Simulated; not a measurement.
# In4Sb3N: the cell at several levels of theory

Cell and atoms of In4Sb3N, ordered on the zincblende lattice (I-42m) with 8 atoms a cell are relaxed in turn with PBE and r2SCAN. This is a trial cell built on a prototype, not taken from a measured structure, and it needn't be the compound's ground state.

Program: an electronic-structure code. PAW datasets, plane waves, zero pressure. The cell comes from a prototype generator: it can be a known phase or a hypothetical one. Spin polarisation is off.

### 1 Starting point

This is the cell as the run starts from it, not yet at rest; its lengths are not the crystal's.

It is tetragonal, I-42m (No. 121); conventional cell a = 5.989 Å, c = 11.979 Å, 26.86 Å³ an atom. N has 4 In at 2.59 Å; In has 1 N at 2.59 Å and 3 Sb at 2.59 Å; Sb has 4 In at 2.59 Å.

As a file:

```cif
data_structure
_symmetry_space_group_name_H-M 'P 1'
_symmetry_Int_Tables_number 1
_cell_length_a 7.3353
_cell_length_b 7.3353
_cell_length_c 7.3353
_cell_angle_alpha 131.810
_cell_angle_beta 131.810
_cell_angle_gamma 70.529
_cell_volume 214.84
loop_
_atom_site_label
_atom_site_type_symbol
_atom_site_fract_x
_atom_site_fract_y
_atom_site_fract_z
_atom_site_occupancy
N1 N 0.00000 0.00000 0.00000 1
In1 In 0.62500 0.62500 0.50000 1
Sb1 Sb 0.25000 0.75000 0.50000 1
In2 In 0.87500 0.37500 0.00000 1
Sb2 Sb 0.50000 0.50000 0.00000 1
In3 In 0.12500 0.12500 0.50000 1
Sb3 Sb 0.75000 0.25000 0.50000 1
In4 In 0.37500 0.87500 0.00000 1
```

### 2 PBE: cell and atoms

Contents of input.yaml:

```yaml
crystal:
  lattice:
    - [-2.9946292437, 2.9946292437, 5.9892584875]
    - [2.9946292437, -2.9946292437, 5.9892584875]
    - [2.9946292437, 2.9946292437, -5.9892584875]
  atoms:
    - { symbol: "N", position: [0.0, 0.0, 0.0] }
    - { symbol: In, position: [0.625, 0.625, 0.5] }
    - { symbol: Sb, position: [0.25, 0.75, 0.5] }
    - { symbol: In, position: [0.875, 0.375, 0.0] }
    - { symbol: Sb, position: [0.5, 0.5, 0.0] }
    - { symbol: In, position: [0.125, 0.125, 0.5] }
    - { symbol: Sb, position: [0.75, 0.25, 0.5] }
    - { symbol: In, position: [0.375, 0.875, 0.0] }
kpoints:
  mp_grid: { grid: [6, 6, 6] }
hamiltonian:
  xc: pbe
scf:
  occupations: { method: fermi_dirac, width: 0.02 }
relax:
  f_tol: 0.005
  cell: {}
```

Started as:

```sh
> dft run input.yaml --threads 4 --pin off --max-ram 6451MiB --backend cpu --events-out ev --progress --plain --runs-dir out
```

The program printed:

```text
Warning: RAYON_NUM_THREADS=4 ignored (pool sized by the plan → 4); use --threads N
Engine: dft, x86_64-unknown-linux-gnu
Pseudopotentials: kind: paw
Pseudopotential: N, paw, valence charge 5, recommended cutoff 420 eV (normal), N.paw
Pseudopotential: In, paw, valence charge 13, recommended cutoff 420 eV (normal), In.paw
Pseudopotential: Sb, paw, valence charge 15, recommended cutoff 420 eV (normal), Sb.paw
Functional definition: PBE
  parameter kappa = 0.804
  parameter beta = 0.06672455060314922
  exchange = pbe_x(kappa = kappa, mu = beta*pi^2/3)
  correlation = pbe_c(beta = beta)
Crystal: 8 atoms, lattice volume = 214.842 Å³
Basis set: ecut = 420 eV, 4197 PW (Γ), exchange–correlation on 100×100×100 points (8 copies of the dense FFT grid, shifted against one another)
Bands: 62, of which v1, the nominal top of the filled ones, is band 51 counted from 1 (50 counted from 0)
Symmetry: 8 space group operations
Space group: I-42m (ITA 121), of the structure as read, at distance tolerance 6.0e-5 Å
k-points: 30 of 216 (time reversal used)
Non-local potential: N, projectors of the file, l = 0: 2, l = 1: 2, l = 2: 1
Non-local potential: In, projectors of the file, l = 0: 2, l = 1: 2, l = 2: 2, l = 3: 2
Non-local potential: Sb, projectors of the file, l = 0: 2, l = 1: 2, l = 2: 2, l = 3: 2
PAW form: soft (Blöchl's): semilocal exchange-correlation on the pseudo side does not see the compensation charge
PAW one-centre angular grid: N, 110 points (default); XC on 64 Gauss nodes
PAW one-centre angular grid: In, 590 points (default); XC on 64 Gauss nodes
PAW one-centre angular grid: Sb, 590 points (default); XC on 64 Gauss nodes
Initial density: superposition of atomic densities (neutral atoms: chi_scale 0, normalization atom), corrected by the library's trained network
Initial wavefunctions: pseudopotential atomic-orbital guess
Functional: x = pbe(κ = 0.804, μ = 0.2195149727645171), c = pbe(β = 0.06672455060314922)
SCF iter   1: F=—  HF=-42224.237175 eV  |F-HF|=—  |Δ(HF+E_count)|=         —  Δρ=2.63e-3  dr2=3.18e-2  ethr=1.77e-3  ⟨swp⟩=6.5  Hψ=8145  notcnv=0  defer=17
preconditioner: auto → Resta (q_TF=auto, 2.410 Å⁻¹)  ε∞=3.4  [insulator: Δε(μ)=0.103 eV  Ē_g=13.863 eV  σ=0.020 eV  W_gap=0.67  n_scr=60 (ndim 8)  ℏωp=21.5 eV  f_vac=0.055  D(μ)=0.35/eV (n_scr^D=0)  ε∞_Penn≈3.4]
SCF iter   2: F=—  HF=-42224.238333 eV  |F-HF|=—  |Δ(HF+E_count)|=   1.16e-3  Δρ=3.35e-3  dr2=3.42e-2  ethr=3.12e-5  ⟨swp⟩=2.9  Hψ=2943  notcnv=0  defer=142
preconditioner: auto → Kerker (q_TF=auto, 2.410 Å⁻¹)  [metal: Δε(μ)=0.049 eV  Ē_g=13.865 eV  σ=0.020 eV  W_gap=0.46  n_scr=60 (ndim 8)  ℏωp=21.5 eV  f_vac=0.053  D(μ)=0.43/eV (n_scr^D=0)]
SCF iter   3: F=—  HF=-42224.234508 eV  |F-HF|=—  |Δ(HF+E_count)|=   3.83e-3  Δρ=6.83e-4  dr2=1.99e-3  ethr=3.12e-5  ⟨swp⟩=2.0  Hψ=2379  notcnv=0  defer=142
preconditioner: auto → Resta (q_TF=auto, 2.410 Å⁻¹)  ε∞=3.4  [insulator: Δε(μ)=0.086 eV  Ē_g=13.857 eV  σ=0.020 eV  W_gap=0.63  n_scr=60 (ndim 8)  ℏωp=21.5 eV  f_vac=0.053  D(μ)=0.37/eV (n_scr^D=0)  ε∞_Penn≈3.4]
SCF iter   4: F=—  HF=-42224.234980 eV  |F-HF|=—  |Δ(HF+E_count)|=   4.72e-4  Δρ=2.36e-4  dr2=1.59e-4  ethr=1.95e-6  ⟨swp⟩=2.0  Hψ=2361  notcnv=0  defer=142
SCF iter   5: F=—  HF=-42224.235013 eV  |F-HF|=—  |Δ(HF+E_count)|=   3.31e-5  Δρ=5.55e-5  dr2=1.22e-5  ethr=1.56e-7  ⟨swp⟩=2.0  Hψ=3249  notcnv=0  defer=142
SCF iter   6: F=—  HF=-42224.235057 eV  |F-HF|=—  |Δ(HF+E_count)|=   4.42e-5  Δρ=2.67e-5  dr2=2.75e-6  ethr=1.20e-8  ⟨swp⟩=2.0  Hψ=2192  notcnv=0  defer=142
SCF iter   7: F=—  HF=-42224.235059 eV  |F-HF|=—  |Δ(HF+E_count)|=   1.36e-6  Δρ=6.53e-6  dr2=1.42e-7  ethr=2.69e-9  ⟨swp⟩=2.0  Hψ=2180  notcnv=0  defer=142
SCF iter   8: F=-42224.235059 eV  HF=-42224.235059 eV  |F-HF|=6.40e-10  |Δ(HF+E_count)|=   7.91e-8  Δρ=1.91e-6  dr2=1.04e-8  ethr=9.80e-11  ⟨swp⟩=4.2  Hψ=6131  notcnv=0
SCF 1 converged in 8 iterations: F = -42224.235059 eV  dr2 = 1.04e-8
relax step   1: F+E_penalty+E_count = -42224.23505880 eV  Δ(F+E_penalty+E_count) = +0.000e0 eV  max|allowed force component| = 2.087e0 eV/Å  Δτ_max = 0.0000 Å  P = +12.611 GPa  Ω = 214.842 Å³  (8 SCF iters, dr2 threshold 1.00e-7 eV, accepted)
Crystal: 8 atoms, lattice volume = 230.722 Å³
Basis set: ecut = 420 eV, 4525 PW (Γ), exchange–correlation on 100×100×100 points (8 copies of the dense FFT grid, shifted against one another)
Initial density: handed on by an earlier stage of this run
Initial wavefunctions: those handed on with the density
iter 1 solved again at ethr=2.23e-4 eV; its pass at ethr=3.10e-3 eV (dr2=2.27e-1 eV) is discarded
SCF iter   1: F=—  HF=-42227.295006 eV  |F-HF|=—  |Δ(HF+E_count)|=         —  Δρ=1.25e-2  dr2=2.29e-1  ethr=2.23e-4  ⟨swp⟩=2.6  Hψ=9105  notcnv=0
preconditioner: auto → Kerker (q_TF=auto, 2.381 Å⁻¹)  [metal: Δε(μ)=0.054 eV  Ē_g=13.592 eV  σ=0.020 eV  W_gap=0.48  n_scr=60 (ndim 8)  ℏωp=20.7 eV  f_vac=0.074  D(μ)=0.41/eV (n_scr^D=0)]
SCF iter   2: F=—  HF=-42227.251090 eV  |F-HF|=—  |Δ(HF+E_count)|=   4.39e-2  Δρ=5.83e-3  dr2=6.40e-2  ethr=2.23e-4  ⟨swp⟩=2.4  Hψ=3282  notcnv=0
SCF iter   3: F=—  HF=-42227.246211 eV  |F-HF|=—  |Δ(HF+E_count)|=   4.88e-3  Δρ=3.05e-3  dr2=2.13e-2  ethr=6.28e-5  ⟨swp⟩=2.9  Hψ=3154  notcnv=0
SCF iter   4: F=—  HF=-42227.247416 eV  |F-HF|=—  |Δ(HF+E_count)|=   1.21e-3  Δρ=1.11e-3  dr2=8.46e-3  ethr=2.09e-5  ⟨swp⟩=2.0  Hψ=2675  notcnv=0  defer=5
SCF iter   5: F=—  HF=-42227.247853 eV  |F-HF|=—  |Δ(HF+E_count)|=   4.36e-4  Δρ=3.63e-4  dr2=1.23e-3  ethr=8.30e-6  ⟨swp⟩=2.0  Hψ=2416  notcnv=0  defer=5
SCF iter   6: F=—  HF=-42227.248064 eV  |F-HF|=—  |Δ(HF+E_count)|=   2.11e-4  Δρ=1.37e-4  dr2=1.26e-4  ethr=1.20e-6  ⟨swp⟩=2.0  Hψ=2254  notcnv=0  defer=5
SCF iter   7: F=—  HF=-42227.248120 eV  |F-HF|=—  |Δ(HF+E_count)|=   5.57e-5  Δρ=4.81e-5  dr2=1.55e-5  ethr=1.24e-7  ⟨swp⟩=2.0  Hψ=2300  notcnv=0  defer=5
SCF iter   8: F=—  HF=-42227.248123 eV  |F-HF|=—  |Δ(HF+E_count)|=   3.88e-6  Δρ=2.51e-5  dr2=4.53e-6  ethr=1.52e-8  ⟨swp⟩=2.3  Hψ=2696  notcnv=0  defer=5
SCF iter   9: F=-42227.248125 eV  HF=-42227.248125 eV  |F-HF|=6.54e-8  |Δ(HF+E_count)|=   1.27e-6  Δρ=9.44e-6  dr2=4.77e-7  ethr=7.84e-10  ⟨swp⟩=3.0  Hψ=6932  notcnv=0
SCF 2 converged in 9 iterations: F = -42227.248125 eV  dr2 = 4.77e-7
relax step   2: F+E_penalty+E_count = -42227.24812475 eV  Δ(F+E_penalty+E_count) = -3.013e0 eV  max|allowed force component| = 1.294e0 eV/Å  Δτ_max = 0.1985 Å  P = +3.424 GPa  Ω = 230.722 Å³  energy of the carried Pulay correction = -7.994e-3 eV  (9 SCF iters, dr2 threshold 8.00e-7 eV, accepted)
Crystal: 8 atoms, lattice volume = 229.602 Å³
Basis set: ecut = 420 eV, 4493 PW (Γ), exchange–correlation on 100×100×100 points (8 copies of the dense FFT grid, shifted against one another)
iter 1 solved again at ethr=3.87e-4 eV; its pass at ethr=3.10e-3 eV (dr2=3.95e-1 eV) is discarded
SCF iter   1: F=—  HF=-42228.420378 eV  |F-HF|=—  |Δ(HF+E_count)|=         —  Δρ=1.52e-2  dr2=3.99e-1  ethr=3.87e-4  ⟨swp⟩=2.0  Hψ=8338  notcnv=0
preconditioner: auto → Resta (q_TF=auto, 2.383 Å⁻¹)  ε∞=3.4  [insulator: Δε(μ)=0.548 eV  Ē_g=13.539 eV  σ=0.020 eV  W_gap=0.59  n_scr=60 (ndim 8)  ℏωp=20.8 eV  f_vac=0.046  D(μ)=0.97/eV (n_scr^D=0)  ε∞_Penn≈3.4]
SCF iter   2: F=—  HF=-42228.362005 eV  |F-HF|=—  |Δ(HF+E_count)|=   5.84e-2  Δρ=7.46e-3  dr2=1.76e-1  ethr=3.87e-4  ⟨swp⟩=3.1  Hψ=3546  notcnv=0
preconditioner: auto → Kerker (q_TF=auto, 2.383 Å⁻¹)  [metal: Δε(μ)=0.026 eV  Ē_g=13.485 eV  σ=0.020 eV  W_gap=0.31  n_scr=60 (ndim 8)  ℏωp=20.8 eV  f_vac=0.044  D(μ)=0.83/eV (n_scr^D=0)]
SCF iter   3: F=—  HF=-42228.340450 eV  |F-HF|=—  |Δ(HF+E_count)|=   2.16e-2  Δρ=3.98e-3  dr2=3.34e-2  ethr=1.73e-4  ⟨swp⟩=2.2  Hψ=2561  notcnv=0  defer=82
SCF iter   4: F=—  HF=-42228.336615 eV  |F-HF|=—  |Δ(HF+E_count)|=   3.83e-3  Δρ=9.46e-4  dr2=8.41e-3  ethr=3.28e-5  ⟨swp⟩=2.0  Hψ=3047  notcnv=0  defer=134
SCF iter   5: F=—  HF=-42228.335722 eV  |F-HF|=—  |Δ(HF+E_count)|=   8.93e-4  Δρ=3.40e-4  dr2=7.47e-4  ethr=8.25e-6  ⟨swp⟩=2.0  Hψ=2166  notcnv=0  defer=134
SCF iter   6: F=—  HF=-42228.335849 eV  |F-HF|=—  |Δ(HF+E_count)|=   1.27e-4  Δρ=1.21e-4  dr2=7.57e-5  ethr=7.32e-7  ⟨swp⟩=2.6  Hψ=2562  notcnv=0  defer=134
SCF iter   7: F=—  HF=-42228.335873 eV  |F-HF|=—  |Δ(HF+E_count)|=   2.45e-5  Δρ=4.60e-5  dr2=1.36e-5  ethr=7.42e-8  ⟨swp⟩=3.0  Hψ=2776  notcnv=0  defer=134
SCF iter   8: F=—  HF=-42228.335878 eV  |F-HF|=—  |Δ(HF+E_count)|=   4.43e-6  Δρ=2.23e-5  dr2=3.25e-6  ethr=1.33e-8  ⟨swp⟩=3.0  Hψ=2797  notcnv=0  defer=134
SCF iter   9: F=-42228.335879 eV  HF=-42228.335879 eV  |F-HF|=4.49e-8  |Δ(HF+E_count)|=   1.24e-6  Δρ=8.53e-6  dr2=3.93e-7  ethr=7.84e-10  ⟨swp⟩=5.0  Hψ=6374  notcnv=0
SCF 3 converged in 9 iterations: F = -42228.335879 eV  dr2 = 3.93e-7
relax step   3: F+E_penalty+E_count = -42228.33587921 eV  Δ(F+E_penalty+E_count) = -1.088e0 eV  max|allowed force component| = 3.372e-1 eV/Å  Δτ_max = 0.1999 Å  P = +2.164 GPa  Ω = 229.602 Å³  energy of the carried Pulay correction = -7.449e-3 eV  (9 SCF iters, dr2 threshold 8.00e-7 eV, accepted)
[... 12 lines left out ...]
relax step   4: F+E_penalty+E_count = -42228.44263591 eV  Δ(F+E_penalty+E_count) = -1.068e-1 eV  max|allowed force component| = 5.885e-2 eV/Å  Δτ_max = 0.0550 Å  P = +0.774 GPa  Ω = 235.602 Å³  energy of the carried Pulay correction = -1.034e-2 eV  (7 SCF iters, dr2 threshold 8.00e-7 eV, accepted)
[... 11 lines left out ...]
relax step   5: F+E_penalty+E_count = -42228.45000626 eV  Δ(F+E_penalty+E_count) = -7.370e-3 eV  max|allowed force component| = 6.238e-2 eV/Å  Δτ_max = 0.0107 Å  P = -0.059 GPa  Ω = 239.400 Å³  energy of the carried Pulay correction = -1.213e-2 eV  (6 SCF iters, dr2 threshold 8.00e-7 eV, accepted)
[... 10 lines left out ...]
relax step   6: F+E_penalty+E_count = -42228.45099800 eV  Δ(F+E_penalty+E_count) = -9.917e-4 eV  max|allowed force component| = 2.465e-3 eV/Å  Δτ_max = 0.0062 Å  P = -0.005 GPa  Ω = 239.170 Å³  energy of the carried Pulay correction = -1.202e-2 eV  (5 SCF iters, dr2 threshold 2.43e-7 eV, accepted)
Basis set: ecut = 420 eV, 4693 PW (Γ), exchange–correlation on 108×108×108 points (8 copies of the dense FFT grid, shifted against one another)
Initial wavefunctions: pseudopotential atomic-orbital guess (no wavefunctions were taken with the density)
iter 1 solved again at ethr=1.78e-7 eV; its pass at ethr=3.10e-3 eV (dr2=1.82e-4 eV) is discarded
SCF iter   1: F=—  HF=-42228.466523 eV  |F-HF|=—  |Δ(HF+E_count)|=         —  Δρ=2.81e-4  dr2=4.77e-5  ethr=1.78e-7  ⟨swp⟩=3.4  Hψ=12402  notcnv=0
preconditioner: auto → Resta (q_TF=auto, 2.367 Å⁻¹)  ε∞=3.3  [insulator: Δε(μ)=0.050 eV  Ē_g=13.318 eV  σ=0.020 eV  W_gap=0.55  n_scr=60 (ndim 8)  ℏωp=20.4 eV  f_vac=0.043  D(μ)=0.84/eV (n_scr^D=0)  ε∞_Penn≈3.3]
SCF iter   2: F=—  HF=-42228.466593 eV  |F-HF|=—  |Δ(HF+E_count)|=   7.07e-5  Δρ=1.47e-4  dr2=2.88e-5  ethr=4.68e-8  ⟨swp⟩=2.0  Hψ=2927  notcnv=0
SCF iter   3: F=—  HF=-42228.466604 eV  |F-HF|=—  |Δ(HF+E_count)|=   1.11e-5  Δρ=8.39e-5  dr2=4.10e-6  ethr=2.83e-8  ⟨swp⟩=2.0  Hψ=2349  notcnv=0
SCF iter   4: F=—  HF=-42228.466672 eV  |F-HF|=—  |Δ(HF+E_count)|=   6.74e-5  Δρ=3.68e-5  dr2=6.22e-7  ethr=4.02e-9  ⟨swp⟩=2.0  Hψ=2886  notcnv=0
SCF iter   5: F=—  HF=-42228.466674 eV  |F-HF|=—  |Δ(HF+E_count)|=   1.84e-6  Δρ=8.13e-6  dr2=3.35e-8  ethr=6.09e-10  ⟨swp⟩=2.0  Hψ=2923  notcnv=0
SCF iter   6: F=—  HF=-42228.466674 eV  |F-HF|=—  |Δ(HF+E_count)|=   1.00e-7  Δρ=9.61e-7  dr2=7.86e-10  ethr=3.28e-11  ⟨swp⟩=2.0  Hψ=2940  notcnv=0
SCF iter   7: F=-42228.466674 eV  HF=-42228.466674 eV  |F-HF|=4.37e-11  |Δ(HF+E_count)|=   1.43e-9  Δρ=1.19e-7  dr2=4.29e-11  ethr=1.00e-12  ⟨swp⟩=4.0  Hψ=7543  notcnv=0
SCF 7 converged in 7 iterations: F = -42228.466674 eV  dr2 = 4.29e-11
relax step   7: F+E_penalty+E_count = -42228.46667386 eV  Δ(F+E_penalty+E_count) = -1.568e-2 eV  max|allowed force component| = 2.070e-3 eV/Å  Δτ_max = 0.0000 Å  P = +0.041 GPa  Ω = 239.170 Å³  stress off target by 4.29e-2 GPa  SCF on the basis re-selected at this cell (its energy is not comparable with the rows above)  (7 SCF iters)
basis re-selected at this cell: Δ(F+E_penalty+E_count) = -1.568e-2 eV, ΔP = +0.046 GPa vs the last step (what re-selecting the basis moved, of the pressure what is left beyond the Pulay correction that the steps carried, after the strain that the cell walked since its last selection, with what the two solves' SCF thresholds leave and, on support functions, any second-order correction that the steps lacked; it is no measure of the basis error at this ecutwfc). The dense FFT grid was sized anew with the basis: this SCF ran on 54×54×54 points, the steps before it on 50×50×50, so part of this shift can come from that change (see relax.cell in the input reference). This SCF's stress stands 4.29e-2 GPa from its target on what of the cell is left free (relax.cell.stress_tol is 5.00e-2 GPa) and its largest allowed force component is 2.07e-3 eV/Å (relax.f_tol is 5.00e-3 eV/Å): within both
SCF converged after 7 iterations
Free energy (F): -42228.466674 eV
Harris-Foulkes:  -42228.466674 eV  (|F-HF|=4.37e-11)
Internal energy: -42228.465600 eV  (E = F + TS)
E sigma→0 (E₀):  -42228.466137 eV
Entropy (-TS):   -0.001074 eV (-0.134 meV/atom)
Fermi energy:    7.382320 eV
--- Per-component energies (eV) ---
  E_band       = -813.417286
  E_kinetic    = 1717.488899
  E_local      = -10789.505887  (includes V_loc(G=0)·N_el)
  E_nonlocal   = 2603.581052
  E_hartree    = 4567.676923
  E_xc         = -1332.971253
  E_vxc        = -757.633930  (∫ρ·V_xc dr)
  E_paw        = -30476.669069  (= ΣΔE_a)
  E_vpaw       = -2722.701827  (= ΣTr[D̂ρ^β])
  E_aug_tail   = 0.000184  (compensation charges beyond the density's cutoff)
  E_ewald      = -8518.066449
  E_smearing   = -0.001074  (= −TS)
  E_closure    = -0.000000  (closes the sum)
  Σ components = -42228.466674   (vs F -42228.466674, Δ=0.00e0)
--- Forces (eV/Å), atoms counted from 1 ---
  atom   1  N     -0.00000000     0.00000000     0.00000000
  atom   2  In     0.00032277     0.00032277    -0.00206965
  atom   3  Sb    -0.00000000     0.00000000     0.00000000
  atom   4  In    -0.00032277     0.00032277     0.00206965
  atom   5  Sb    -0.00000000    -0.00000000    -0.00000000
  atom   6  In    -0.00032277    -0.00032277    -0.00206965
  atom   7  Sb     0.00000000     0.00000000    -0.00000000
  atom   8  In     0.00032277    -0.00032277     0.00206965
  max |Σ_I F_I| component: 2.95e-17 eV/Å
--- Stress (GPa, compression-positive) ---
        0.042928       0.000000      -0.000000
        0.000000       0.042928       0.000000
       -0.000000       0.000000       0.036127
  P = ⅓ Tr σ = 0.0407 GPa (0.407 kbar)
--- Relaxed structure (6 steps of the walk, 6 accepted, 1 SCFs on fresh bases) ---
  F+E_penalty+E_count = -42228.46667386 eV   max|allowed force component| = 2.070e-3 eV/Å   (the final SCF, on the basis selected at the relaxed cell)
  cell:  # Å, volume = 239.1699 Å³
    - [-3.1326527980633276, 3.1326527980633276, 6.092871272084367]
    - [3.1326527980633276, -3.1326527980633276, 6.092871272084367]
    - [3.1326527980633276, 3.1326527980633276, -6.092871272084367]
  atoms:
    - { symbol: N, position: [-2.981246270413409e-19, 4.214475277915965e-19, 1.5839638628397963e-19] }
    - { symbol: In, position: [0.6881908209835247, 0.6881908209835247, 0.5925650716307362] }
    - { symbol: Sb, position: [0.2500000000000001, 0.75, 0.5] }
    - { symbol: In, position: [0.9043742506472117, 0.3118091790164754, 0.0] }
    - { symbol: Sb, position: [0.5000000000000001, 0.5000000000000001, 1.583963862839806e-19] }
    - { symbol: In, position: [0.09562574935278824, 0.09562574935278824, 0.40743492836926365] }
    - { symbol: Sb, position: [0.75, 0.2500000000000001, 0.5] }
    - { symbol: In, position: [0.3118091790164754, 0.9043742506472117, 0.0] }
```

Wall time 1.8 min (4 threads of Intel Xeon at 2.50GHz (Skylake/Cascade Lake), shared host); peak memory 0.88 GiB.

Ionic steps:

| step | energy change (meV/atom) | largest force (eV/Å) | pressure (GPa) | volume (Å³/atom) |
| --- | --- | --- | --- | --- |
| 1 | 0.0 | 2.0869 | 12.61 | 26.855 |
| 2 | -376.6 | 1.2937 | 3.42 | 28.840 |
| 3 | -512.6 | 0.3372 | 2.16 | 28.700 |
| 4 | -525.9 | 0.0588 | 0.77 | 29.450 |
| 5 | -526.9 | 0.0624 | -0.06 | 29.925 |
| 6 | -527.0 | 0.0025 | -0.01 | 29.896 |
| 7 | -529.0 | 0.0021 | 0.04 | 29.896 |

Step 7 solves the same cell on a plane-wave basis chosen anew, so the energy can jump there without a move.

The table lists every geometry solved, with passes on a fresh basis, whose energies don't compare exactly with the rows above.

```
                       before   after    change
                a (Å)   5.989   6.265   +4.61 %
                c (Å)  11.979  12.186   +1.73 %
     volume (Å³/atom)  26.855  29.896  +11.32 %
shortest distance (Å)   2.593   2.235  -13.84 %
          space group   I-42m   I-42m      same
```

(Continued in part 2 of 2.)
